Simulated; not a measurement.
# YLu2O4: testing the lowest cell of a search

A search for YLu2O4 left this cell lowest. How does it stand further tests, what are its properties?

Method: DFT PBE, scalar-relativistic, plane waves, PAW, unless a step names another level.

6 further runs of the same task are left out: 5 that didn't finish, 1 set aside as unsound or not needed. Runs told in other sessions of the task aren't counted.

**1. The system as given**

Symmetry: R-3m, No. 166, trigonal system. Conventional cell: a = 3.744 Å, b = 3.744 Å, c = 26.454 Å, α = 90.00°, β = 90.00°, γ = 120.00°. Y (site symmetry -3m) is surrounded by 6 O at 2.37 Å. Around Lu (site symmetry 3m) lie 5 O at 2.15 to 2.47 Å. Around O (site symmetry 3m) lie 4 Lu at 2.16 to 2.47 Å. Around O (site symmetry 3m) lie 1 Lu at 2.15 Å and 3 Y at 2.37 Å.

As a file:

```
Y Lu O
1.0
     1.87204    1.08082    8.81803
    -1.87204    1.08082    8.81803
     0.00000   -2.16164    8.81803
Y Lu O
1 2 4
Cartesian
  0.0000 0.0000 0.0000
  0.0000 0.0000 20.7567
  0.0000 0.0000 5.6973
  0.0000 0.0000 3.2290
  0.0000 0.0000 18.6045
  0.0000 0.0000 23.2251
  0.0000 0.0000 7.8496
```

It came out lowest among 29 distinct ends of the trial cells. At a tolerance of 0.05 Å it has space group R-3m (No. 166).

**2. A stricter relaxation, on the response runs' mesh and smearing**

Contents of input.yaml:

```yaml
crystal:
  lattice:
    - [1.8720378105, 1.0808215338, 8.8180267928]
    - [-1.8720378105, 1.0808215338, 8.8180267928]
    - [0.0, -2.1616430676, 8.8180267928]
  atoms:
    - { symbol: "Y", position: [0.0, 0.0, 0.0] }
    - { symbol: Lu, position: [0.7846330487, 0.7846330487, 0.7846330487] }
    - { symbol: Lu, position: [0.2153669513, 0.2153669513, 0.2153669513] }
    - { symbol: O, position: [0.1220592653, 0.1220592653, 0.1220592653] }
    - { symbol: O, position: [0.7032737794, 0.7032737794, 0.7032737794] }
    - { symbol: O, position: [0.8779407347, 0.8779407347, 0.8779407347] }
    - { symbol: O, position: [0.2967262206, 0.2967262206, 0.2967262206] }
basis:
  ecutwfc: 420
kpoints:
  mp_grid: { grid: [12, 12, 12] }
hamiltonian:
  xc: pbe
scf:
  occupations: { method: gaussian, width: 0.1 }
output:
  forces: true
  stress: true
  eigenvalues: true
relax:
  adjacent_minimum: "off"
  f_tol: 0.001
  max_steps: 60
  cell: { stress_tol: 0.01 }
```

Command:

```
$ dft run input.yaml --threads 3 --pin off --max-ram 7680MiB --backend cpu --events-out ev --progress --plain --runs-dir out
```

What it wrote:

```text
Warning: RAYON_NUM_THREADS=4 ignored (pool sized by the plan → 3); use --threads N
basis.fft_grid_basis auto: the FFT boxes are laid along the combinations [[1, 0, -1], [0, 1, -1], [0, 0, 1]] of the cell's own vectors, 3.744, 3.744 and 9.079 Å long. The dense box has 27×27×64 points. Along the cell's own vectors, as sized, it would have 64×64×64, 5.62 times as many. Of the 12 symmetry operations that the crystal satisfies within crystal.symmetry.tolerance (time reversal apart; of a slab, those that keep its plane) the dense box along the cell's own vectors carries 12, and the one as laid loses 8 of those. basis.fft_grid_basis: typed keeps the cell's own vectors: state it where this run's energies or levels are differenced outside the engine with another run's, or held beside a run that keeps those vectors.
Engine: dft, aarch64-unknown-linux-gnu
Pseudopotentials: kind: paw
Pseudopotential: Y, paw, valence charge 11, recommended cutoff 420 eV (normal), Y.paw
Pseudopotential: Lu, paw, valence charge 25, recommended cutoff 420 eV (normal), Lu.paw
Pseudopotential: O, paw, valence charge 6, recommended cutoff 420 eV (normal), O.paw
Functional definition: PBE
  parameter kappa = 0.804
  parameter beta = 0.06672455060314922
  exchange = pbe_x(kappa = kappa, mu = beta*pi^2/3)
  correlation = pbe_c(beta = beta)
Crystal: 7 atoms, lattice volume = 107.051 Å³
Basis set: ecut = 420 eV, 2111 PW (Γ), FFT grids on a1−a3, a2−a3, a3, exchange–correlation on 54×54×128 points (8 copies of the dense FFT grid, shifted against one another)
Bands: 51, of which v1, the nominal top of the filled ones, is band 43 counted from 1 (42 counted from 0)
Symmetry: 12 space group operations
Space group: R-3m (ITA 166), of the structure as read, at distance tolerance 4.7e-5 Å
k-points: 189 of 1728
Non-local potential: Y, projectors of the file, l = 0: 3, l = 1: 2, l = 2: 2, l = 3: 1
Non-local potential: Lu, projectors of the file, l = 0: 3, l = 1: 2, l = 2: 2, l = 3: 3
Non-local potential: O, projectors of the file, l = 0: 2, l = 1: 2, l = 2: 1
PAW form: soft (Blöchl's): semilocal exchange-correlation on the pseudo side does not see the compensation charge
PAW one-centre angular grid: Y, 590 points (default); XC on 64 Gauss nodes
PAW one-centre angular grid: Lu, 590 points (default); XC on 64 Gauss nodes
PAW one-centre angular grid: O, 110 points (default); XC on 64 Gauss nodes
Initial density: superposition of atomic densities (neutral atoms: chi_scale 0, normalization atom), corrected by the library's trained network
Initial wavefunctions: pseudopotential atomic-orbital guess
Functional: x = pbe(κ = 0.804, μ = 0.2195149727645171), c = pbe(β = 0.06672455060314922)
SCF iter   1: F=—  HF=-35596.049120 eV  |F-HF|=—  |Δ(HF+E_count)|=         —  Δρ=5.42e-3  dr2=2.09e-1  ethr=1.77e-3  ⟨swp⟩=8.0  Hψ=43142  notcnv=0
preconditioner: auto → LDOS  [insulator: Δε(μ)=0.151 eV  Ē_g=14.246 eV  σ=0.100 eV  W_gap=0.65  n_scr=36 (ndim 8)  ℏωp=31.9 eV  f_vac=0.049  D(μ)=1.29/eV (n_scr^D=4)  ε∞_Penn≈6.0  β→1.0]
SCF iter   2: F=—  HF=-35596.038110 eV  |F-HF|=—  |Δ(HF+E_count)|=   1.10e-2  Δρ=7.97e-3  dr2=2.25e-1  ethr=2.45e-4  ⟨swp⟩=4.4  Hψ=24448  notcnv=0  defer=389
SCF iter   3: F=—  HF=-35595.991576 eV  |F-HF|=—  |Δ(HF+E_count)|=   4.65e-2  Δρ=2.10e-3  dr2=8.04e-3  ethr=2.45e-4  ⟨swp⟩=4.3  Hψ=18394  notcnv=0  defer=404
SCF iter   4: F=—  HF=-35595.990848 eV  |F-HF|=—  |Δ(HF+E_count)|=   7.28e-4  Δρ=1.39e-3  dr2=2.39e-3  ethr=9.45e-6  ⟨swp⟩=2.6  Hψ=19105  notcnv=0  defer=391
SCF iter   5: F=—  HF=-35595.990373 eV  |F-HF|=—  |Δ(HF+E_count)|=   4.75e-4  Δρ=5.48e-4  dr2=3.00e-4  ethr=2.82e-6  ⟨swp⟩=2.7  Hψ=20779  notcnv=0  defer=391
SCF iter   6: F=—  HF=-35595.990329 eV  |F-HF|=—  |Δ(HF+E_count)|=   4.42e-5  Δρ=2.33e-4  dr2=5.54e-5  ethr=3.53e-7  ⟨swp⟩=3.5  Hψ=24645  notcnv=0  defer=391
SCF iter   7: F=—  HF=-35595.990491 eV  |F-HF|=—  |Δ(HF+E_count)|=   1.62e-4  Δρ=1.07e-4  dr2=1.28e-5  ethr=6.51e-8  ⟨swp⟩=3.1  Hψ=22372  notcnv=0  defer=391
SCF iter   8: F=—  HF=-35595.990491 eV  |F-HF|=—  |Δ(HF+E_count)|=   8.55e-7  Δρ=3.98e-5  dr2=1.45e-6  ethr=1.51e-8  ⟨swp⟩=2.0  Hψ=16111  notcnv=0  defer=391
SCF iter   9: F=—  HF=-35595.990492 eV  |F-HF|=—  |Δ(HF+E_count)|=   7.23e-7  Δρ=1.39e-5  dr2=1.47e-7  ethr=1.70e-9  ⟨swp⟩=2.0  Hψ=16026  notcnv=0  defer=391
SCF iter  10: F=-35595.990492 eV  HF=-35595.990492 eV  |F-HF|=1.03e-8  |Δ(HF+E_count)|=   1.90e-7  Δρ=3.54e-6  dr2=1.22e-8  ethr=1.18e-10  ⟨swp⟩=16.6  Hψ=60395  notcnv=0
SCF 1 converged in 10 iterations: F = -35595.990492 eV  dr2 = 1.22e-8
relax step   1: F+E_penalty+E_count = -35595.99049239 eV  Δ(F+E_penalty+E_count) = +0.000e0 eV  max|allowed force component| = 9.070e-3 eV/Å  Δτ_max = 0.0000 Å  P = +0.017 GPa  Ω = 107.051 Å³  (10 SCF iters, dr2 threshold 1.00e-7 eV, accepted)
Crystal: 7 atoms, lattice volume = 107.085 Å³
Initial density: handed on by an earlier stage of this run
Initial wavefunctions: those handed on with the density
iter 1 solved again at ethr=3.21e-8 eV; its pass at ethr=3.10e-3 eV (dr2=2.73e-5 eV) is discarded
SCF iter   1: F=—  HF=-35595.990252 eV  |F-HF|=—  |Δ(HF+E_count)|=         —  Δρ=2.13e-4  dr2=2.53e-5  ethr=3.21e-8  ⟨swp⟩=3.5  Hψ=55695  notcnv=0
preconditioner: auto → LDOS  [metal: Δε(μ)=0.034 eV  Ē_g=14.126 eV  σ=0.100 eV  W_gap=0.19  n_scr=36 (ndim 8)  ℏωp=31.9 eV  f_vac=0.059  D(μ)=1.50/eV (n_scr^D=4)  β→1.0]
SCF iter   2: F=—  HF=-35595.990425 eV  |F-HF|=—  |Δ(HF+E_count)|=   1.73e-4  Δρ=1.54e-4  dr2=2.87e-5  ethr=2.98e-8  ⟨swp⟩=2.1  Hψ=17174  notcnv=0
SCF iter   3: F=—  HF=-35595.990417 eV  |F-HF|=—  |Δ(HF+E_count)|=   8.58e-6  Δρ=6.07e-5  dr2=3.62e-6  ethr=2.98e-8  ⟨swp⟩=2.1  Hψ=17159  notcnv=0
SCF iter   4: F=—  HF=-35595.990417 eV  |F-HF|=—  |Δ(HF+E_count)|=   3.74e-7  Δρ=1.89e-5  dr2=3.54e-7  ethr=4.25e-9  ⟨swp⟩=2.7  Hψ=20953  notcnv=0
SCF iter   5: F=—  HF=-35595.990416 eV  |F-HF|=—  |Δ(HF+E_count)|=   7.68e-8  Δρ=5.86e-6  dr2=5.73e-8  ethr=4.17e-10  ⟨swp⟩=2.6  Hψ=19348  notcnv=0
SCF iter   6: F=—  HF=-35595.990416 eV  |F-HF|=—  |Δ(HF+E_count)|=   3.86e-9  Δρ=2.41e-6  dr2=7.43e-9  ethr=6.74e-11  ⟨swp⟩=2.0  Hψ=17391  notcnv=0
SCF iter   7: F=-35595.990416 eV  HF=-35595.990416 eV  |F-HF|=2.26e-10  |Δ(HF+E_count)|=  5.09e-11  Δρ=9.28e-7  dr2=1.02e-9  ethr=6.05e-12  ⟨swp⟩=7.8  Hψ=57040  notcnv=0
SCF 2 converged in 7 iterations: F = -35595.990416 eV  dr2 = 1.02e-9
relax step   2: F+E_penalty+E_count = -35595.99041647 eV  Δ(F+E_penalty+E_count) = +7.592e-5 eV  max|allowed force component| = 1.124e-2 eV/Å  Δτ_max = 0.0022 Å  P = -0.004 GPa  Ω = 107.085 Å³  energy of the carried Pulay correction = -1.074e-4 eV  (7 SCF iters, dr2 threshold 5.14e-9 eV, accepted)
Crystal: 7 atoms, lattice volume = 107.145 Å³
iter 1 solved again at ethr=6.67e-7 eV; its pass at ethr=3.10e-3 eV (dr2=5.67e-4 eV) is discarded
SCF iter   1: F=—  HF=-35595.990197 eV  |F-HF|=—  |Δ(HF+E_count)|=         —  Δρ=4.99e-4  dr2=5.77e-4  ethr=6.67e-7  ⟨swp⟩=2.1  Hψ=46464  notcnv=0
preconditioner: auto → LDOS  [metal: Δε(μ)=0.034 eV  Ē_g=14.121 eV  σ=0.100 eV  W_gap=0.19  n_scr=36 (ndim 8)  ℏωp=31.9 eV  f_vac=0.059  D(μ)=1.50/eV (n_scr^D=4)  β→1.0]
SCF iter   2: F=—  HF=-35595.990216 eV  |F-HF|=—  |Δ(HF+E_count)|=   1.87e-5  Δρ=6.38e-4  dr2=5.17e-4  ethr=6.67e-7  ⟨swp⟩=2.1  Hψ=17175  notcnv=0
SCF iter   3: F=—  HF=-35595.990098 eV  |F-HF|=—  |Δ(HF+E_count)|=   1.18e-4  Δρ=1.34e-4  dr2=1.72e-5  ethr=6.08e-7  ⟨swp⟩=2.0  Hψ=17189  notcnv=0
SCF iter   4: F=—  HF=-35595.990275 eV  |F-HF|=—  |Δ(HF+E_count)|=   1.77e-4  Δρ=5.01e-5  dr2=3.39e-6  ethr=2.02e-8  ⟨swp⟩=3.2  Hψ=20940  notcnv=0
SCF iter   5: F=—  HF=-35595.990275 eV  |F-HF|=—  |Δ(HF+E_count)|=   3.92e-7  Δρ=2.86e-5  dr2=6.93e-7  ethr=3.99e-9  ⟨swp⟩=3.4  Hψ=22845  notcnv=0
SCF iter   6: F=—  HF=-35595.990275 eV  |F-HF|=—  |Δ(HF+E_count)|=   2.84e-7  Δρ=8.99e-6  dr2=7.00e-8  ethr=8.16e-10  ⟨swp⟩=3.3  Hψ=23556  notcnv=0
SCF iter   7: F=—  HF=-35595.990275 eV  |F-HF|=—  |Δ(HF+E_count)|=   7.42e-9  Δρ=5.27e-6  dr2=2.49e-8  ethr=8.24e-11  ⟨swp⟩=3.3  Hψ=23013  notcnv=0
SCF iter   8: F=-35595.990275 eV  HF=-35595.990275 eV  |F-HF|=2.33e-10  |Δ(HF+E_count)|=   3.70e-9  Δρ=1.69e-6  dr2=2.65e-9  ethr=9.29e-12  ⟨swp⟩=7.3  Hψ=64780  notcnv=0
SCF 3 converged in 8 iterations: F = -35595.990275 eV  dr2 = 2.65e-9
relax step   3: F+E_penalty+E_count = -35595.99027458 eV  Δ(F+E_penalty+E_count) = +1.419e-4 eV  max|allowed force component| = 8.877e-3 eV/Å  Δτ_max = 0.0051 Å  P = -0.023 GPa  Ω = 107.145 Å³  energy of the carried Pulay correction = -2.969e-4 eV  (8 SCF iters, dr2 threshold 7.89e-9 eV, accepted)
[... 11 lines left out ...]
relax step   4: F+E_penalty+E_count = -35595.99033828 eV  Δ(F+E_penalty+E_count) = -6.370e-5 eV  max|allowed force component| = 4.198e-3 eV/Å  Δτ_max = 0.0029 Å  P = +0.003 GPa  Ω = 107.130 Å³  energy of the carried Pulay correction = -2.498e-4 eV  (7 SCF iters, dr2 threshold 4.93e-9 eV, accepted)
[... 10 lines left out ...]
relax step   5: F+E_penalty+E_count = -35595.99033495 eV  Δ(F+E_penalty+E_count) = +3.332e-6 eV  max|allowed force component| = 1.363e-4 eV/Å  Δτ_max = 0.0004 Å  P = +0.002 GPa  Ω = 107.132 Å³  energy of the carried Pulay correction = -2.546e-4 eV  (6 SCF iters, dr2 threshold 1.10e-9 eV, accepted)
[... 12 lines left out ...]
relax step   6: F+E_penalty+E_count = -35595.99057122 eV  Δ(F+E_penalty+E_count) = -2.363e-4 eV  max|allowed force component| = 1.253e-4 eV/Å  Δτ_max = 0.0000 Å  P = +0.007 GPa  Ω = 107.132 Å³  stress off target by 1.04e-2 GPa  SCF on the basis re-selected at this cell (its energy is not comparable with the rows above)  (8 SCF iters)
[... 10 lines left out ...]
relax step   7: F+E_penalty+E_count = -35595.99056044 eV  Δ(F+E_penalty+E_count) = +1.079e-5 eV  max|allowed force component| = 2.047e-4 eV/Å  Δτ_max = 0.0001 Å  P = +0.000 GPa  Ω = 107.135 Å³  energy of the carried Pulay correction = -1.105e-5 eV  (6 SCF iters, dr2 threshold 2.70e-10 eV, accepted)
iter 1 solved again at ethr=1.69e-7 eV; its pass at ethr=3.10e-3 eV (dr2=1.43e-4 eV) is discarded
SCF iter   1: F=—  HF=-35595.990383 eV  |F-HF|=—  |Δ(HF+E_count)|=         —  Δρ=9.86e-6  dr2=5.72e-8  ethr=1.69e-7  ⟨swp⟩=5.4  Hψ=84549  notcnv=0
eigensolver tolerance schedule: the retry pair's looser diagonalisation over-reported the residual by 2505.20 of it (diagonalisation noise at 0.16 of the residual, at the tolerance the schedule requests for it); recorded, not acted on — ethr = c·dr2/N_el stays at c = 1.0e-1
SCF iter   2: F=—  HF=-35595.990565 eV  |F-HF|=—  |Δ(HF+E_count)|=   1.82e-4  Δρ=1.52e-5  dr2=2.09e-7  ethr=6.73e-11  ⟨swp⟩=4.0  Hψ=32728  notcnv=0
SCF iter   3: F=—  HF=-35595.990565 eV  |F-HF|=—  |Δ(HF+E_count)|=   3.18e-8  Δρ=5.56e-6  dr2=1.53e-8  ethr=6.73e-11  ⟨swp⟩=2.9  Hψ=21645  notcnv=0
SCF iter   4: F=—  HF=-35595.990565 eV  |F-HF|=—  |Δ(HF+E_count)|=   4.58e-9  Δρ=4.22e-6  dr2=1.04e-8  ethr=1.80e-11  ⟨swp⟩=2.0  Hψ=14883  notcnv=0
SCF iter   5: F=—  HF=-35595.990565 eV  |F-HF|=—  |Δ(HF+E_count)|=   1.41e-9  Δρ=2.94e-6  dr2=5.39e-9  ethr=1.23e-11  ⟨swp⟩=1.1  Hψ=9709  notcnv=0
SCF iter   6: F=—  HF=-35595.990565 eV  |F-HF|=—  |Δ(HF+E_count)|=  7.06e-10  Δρ=1.92e-6  dr2=2.19e-9  ethr=6.34e-12  ⟨swp⟩=1.8  Hψ=12050  notcnv=0
SCF iter   7: F=—  HF=-35595.990565 eV  |F-HF|=—  |Δ(HF+E_count)|=  6.33e-10  Δρ=5.90e-7  dr2=1.51e-10  ethr=2.58e-12  ⟨swp⟩=2.1  Hψ=16656  notcnv=0
SCF iter   8: F=—  HF=-35595.990565 eV  |F-HF|=—  |Δ(HF+E_count)|=  8.00e-11  Δρ=2.77e-7  dr2=3.58e-11  ethr=1.00e-12  ⟨swp⟩=1.4  Hψ=9767  notcnv=0
SCF iter   9: F=-35595.990565 eV  HF=-35595.990565 eV  |F-HF|=2.18e-11  |Δ(HF+E_count)|=  1.46e-11  Δρ=3.92e-8  dr2=1.04e-12  ethr=1.00e-12  ⟨swp⟩=8.2  Hψ=70808  notcnv=0
SCF 8 converged in 9 iterations: F = -35595.990565 eV  dr2 = 1.04e-12
relax step   8: F+E_penalty+E_count = -35595.99056520 eV  Δ(F+E_penalty+E_count) = -4.761e-6 eV  max|allowed force component| = 2.069e-4 eV/Å  Δτ_max = 0.0000 Å  P = +0.000 GPa  Ω = 107.135 Å³  stress off target by 3.05e-3 GPa  SCF on the basis re-selected at this cell (its energy is not comparable with the rows above)  (9 SCF iters)
basis re-selected at this cell: Δ(F+E_penalty+E_count) = -4.761e-6 eV, ΔP = +0.000 GPa vs the last step (what re-selecting the basis moved, of the pressure what is left beyond the Pulay correction that the steps carried, after the strain that the cell walked since its last selection, with what the two solves' SCF thresholds leave and, on support functions, any second-order correction that the steps lacked; it is no measure of the basis error at this ecutwfc). This SCF's stress stands 3.05e-3 GPa from its target on what of the cell is left free (relax.cell.stress_tol is 1.00e-2 GPa) and its largest allowed force component is 2.07e-4 eV/Å (relax.f_tol is 1.00e-3 eV/Å): within both
SCF converged after 9 iterations
Free energy (F): -35595.990565 eV
Harris-Foulkes:  -35595.990565 eV  (|F-HF|=2.18e-11)
Internal energy: -35595.983096 eV  (E = F + TS)
E sigma→0 (E₀):  -35595.986830 eV
Entropy (-TS):   -0.007470 eV (-1.067 meV/atom)
Fermi energy:    14.224243 eV
--- Per-component energies (eV) ---
  E_band       = -58.785623
  E_kinetic    = 1849.839980
  E_local      = -17397.696449  (includes V_loc(G=0)·N_el)
  E_nonlocal   = 1393.174636
  E_hartree    = 7343.141970
  E_xc         = -910.624386
  E_vxc        = -1099.877146  (∫ρ·V_xc dr)
  E_paw        = -18205.554669  (= ΣΔE_a)
  E_vpaw       = 509.479665  (= ΣTr[D̂ρ^β])
  E_aug_tail   = 0.009786  (compensation charges beyond the density's cutoff)
  E_ewald      = -9668.273963
  E_smearing   = -0.007470  (= −TS)
  E_closure    = -0.000000  (closes the sum)
  Σ components = -35595.990565   (vs F -35595.990565, Δ=0.00e0)
--- Forces (eV/Å), atoms counted from 1 ---
  atom   1  Y      0.00000000     0.00000000     0.00000000
  atom   2  Lu    -0.00000000     0.00000000    -0.00008438
  atom   3  Lu     0.00000000    -0.00000000     0.00008438
  atom   4  O      0.00000000    -0.00000000     0.00008106
  atom   5  O      0.00000000    -0.00000000     0.00020686
  atom   6  O     -0.00000000     0.00000000    -0.00008106
  atom   7  O     -0.00000000     0.00000000    -0.00020686
  max |Σ_I F_I| component: 9.25e-18 eV/Å
--- Stress (GPa, compression-positive) ---
        0.001738       0.000000      -0.000000
        0.000000       0.001738       0.000000
       -0.000000       0.000000      -0.003047
  P = ⅓ Tr σ = 0.0001 GPa (0.001 kbar)
--- Band table (eV; the first three rows and the last of 189) ---
  k-point 0: bands = ["-42.8728", "-42.8484", "-30.2581", "-13.9833", "-13.6598", "-13.6306", "-13.6306", "-13.5537", "-13.5537", "-10.5349", "-10.0382", "-10.0382", "-6.5967", "-6.3839", "-5.7711", "-4.9583", "7.2018", "7.2797", "7.2797", "7.3412", "7.3412", "7.5727", "7.5727", "7.6680", "7.6817", "8.3477", "8.4254", "8.4254", "8.4281", "8.4341", "8.4341", "8.4679", "8.4817", "8.4863", "8.5155", "8.5155", "8.5182", "8.5182", "8.6321", "9.5823", "9.5823", "10.0105", "12.8119", "15.0175", "15.5348", "15.5348", "15.8382", "16.8789", "16.8789", "17.4161", "18.2397"]
  k-point 1: bands = ["-42.8718", "-42.8482", "-30.2558", "-13.9832", "-13.7044", "-13.6368", "-13.6222", "-13.5828", "-13.5570", "-10.5240", "-10.0938", "-10.0445", "-6.5333", "-6.3307", "-5.7051", "-4.9919", "7.1146", "7.2205", "7.3073", "7.3251", "7.3868", "7.5013", "7.6161", "7.6897", "7.8067", "8.3573", "8.4250", "8.4254", "8.4355", "8.4382", "8.4519", "8.4649", "8.4766", "8.4860", "8.5070", "8.5232", "8.5655", "8.5697", "8.6345", "9.4734", "9.5437", "9.9632", "13.0762", "15.0650", "15.5996", "15.6296", "15.9269", "16.8126", "16.8134", "17.4390", "18.2171"]
  k-point 2: bands = ["-42.8690", "-42.8475", "-30.2497", "-13.9881", "-13.8018", "-13.6549", "-13.6536", "-13.6212", "-13.5663", "-10.4947", "-10.2358", "-10.0615", "-6.3657", "-6.1886", "-5.5370", "-5.0764", "6.9536", "7.0172", "7.3084", "7.4460", "7.4802", "7.5068", "7.7312", "7.7338", "7.9033", "8.3604", "8.4082", "8.4247", "8.4343", "8.4394", "8.4424", "8.4634", "8.4954", "8.4965", "8.5114", "8.5673", "8.6222", "8.6537", "8.7989", "9.2603", "9.4464", "9.8373", "13.7188", "15.1305", "15.7482", "15.8616", "16.0251", "16.6860", "16.7158", "17.6316", "18.2258"]
  k-point 188: bands = ["-42.8728", "-42.8484", "-30.2581", "-13.9887", "-13.6523", "-13.6306", "-13.6306", "-13.5537", "-13.5537", "-10.5422", "-10.0382", "-10.0382", "-6.5362", "-6.3881", "-5.8399", "-4.9420", "7.1635", "7.2778", "7.2778", "7.3488", "7.3488", "7.5128", "7.5658", "7.5658", "7.8024", "8.3808", "8.3814", "8.3814", "8.4378", "8.4378", "8.4384", "8.4584", "8.4584", "8.4615", "8.4817", "8.4863", "8.6446", "8.6446", "8.9960", "9.5453", "9.5453", "9.5654", "13.2232", "14.2837", "15.6465", "15.6465", "16.8032", "16.8809", "16.8809", "17.7147", "17.9555"]
--- Relaxed structure (6 steps of the walk, 6 accepted, 2 SCFs on fresh bases) ---
  F+E_penalty+E_count = -35595.99056520 eV   max|allowed force component| = 2.069e-4 eV/Å   (the final SCF, on the basis selected at the relaxed cell)
  cell:  # Å, volume = 107.1352 Å³
    - [1.8720286477102421, 1.0808162436861988, 8.825040721023257]
    - [-1.8720286477102421, 1.0808162436861988, 8.825040721023257]
    - [5.80020303206196e-33, -2.1616324873723998, 8.825040721023257]
  atoms:
    - { symbol: Y, position: [1.0977939586160218e-21, 1.0977939586157927e-21, 1.0977939586159232e-21] }
    - { symbol: Lu, position: [0.7846601314703663, 0.7846601314703663, 0.7846601314703664] }
    - { symbol: Lu, position: [0.21533986852963355, 0.21533986852963355, 0.2153398685296336] }
    - { symbol: O, position: [0.12242365134894904, 0.12242365134894904, 0.12242365134894906] }
    - { symbol: O, position: [0.7033185231189645, 0.7033185231189645, 0.7033185231189645] }
    - { symbol: O, position: [0.8775763486510508, 0.8775763486510508, 0.877576348651051] }
    - { symbol: O, position: [0.29668147688103547, 0.29668147688103547, 0.2966814768810355] }
```

Run time: 3.7 min. Hardware: 3 threads of Arm Neoverse V2, shared host; peak memory 0.97 GiB.

Step by step:

| step | energy from step 1 (eV/cell) | largest force component (eV/Å) | pressure (GPa) | volume (Å³) |
| --- | --- | --- | --- | --- |
| 1 | 0.0000 | 0.0091 | 0.02 | 107.05 |
| 2 | 0.0001 | 0.0112 | 0.00 | 107.09 |
| 3 | 0.0002 | 0.0089 | -0.02 | 107.15 |
| 4 | 0.0002 | 0.0042 | 0.00 | 107.13 |
| 5 | 0.0002 | 0.0001 | 0.00 | 107.13 |
| 6 | -0.0001 | 0.0001 | 0.01 | 107.13 |
| 7 | -0.0001 | 0.0002 | 0.00 | 107.14 |
| 8 | -0.0001 | 0.0002 | 0.00 | 107.14 |

Step 1 is the start. Steps 6, 8 each repeat the geometry before them on a plane-wave basis chosen anew, so the energy can jump there without any move.

Lengths and angles in the start's conventional setting:

|  | before | after | change |
| --- | --- | --- | --- |
| a (Å) | 3.744 | 3.744 | 0.0 % |
| b (Å) | 3.744 | 3.744 | 0.0 % |
| c (Å) | 26.454 | 26.475 | +0.1 % |
| volume (Å³/atom) | 15.29 | 15.31 | +0.1 % |
| shortest distance (Å) | 2.152 | 2.154 | +0.1 % |
| space group (0.01 Å) | R-3m | R-3m | same |

Forces and stress were held to the start's 12 operations: a distortion of lower symmetry was not tested.

[end of part 1 of 4]
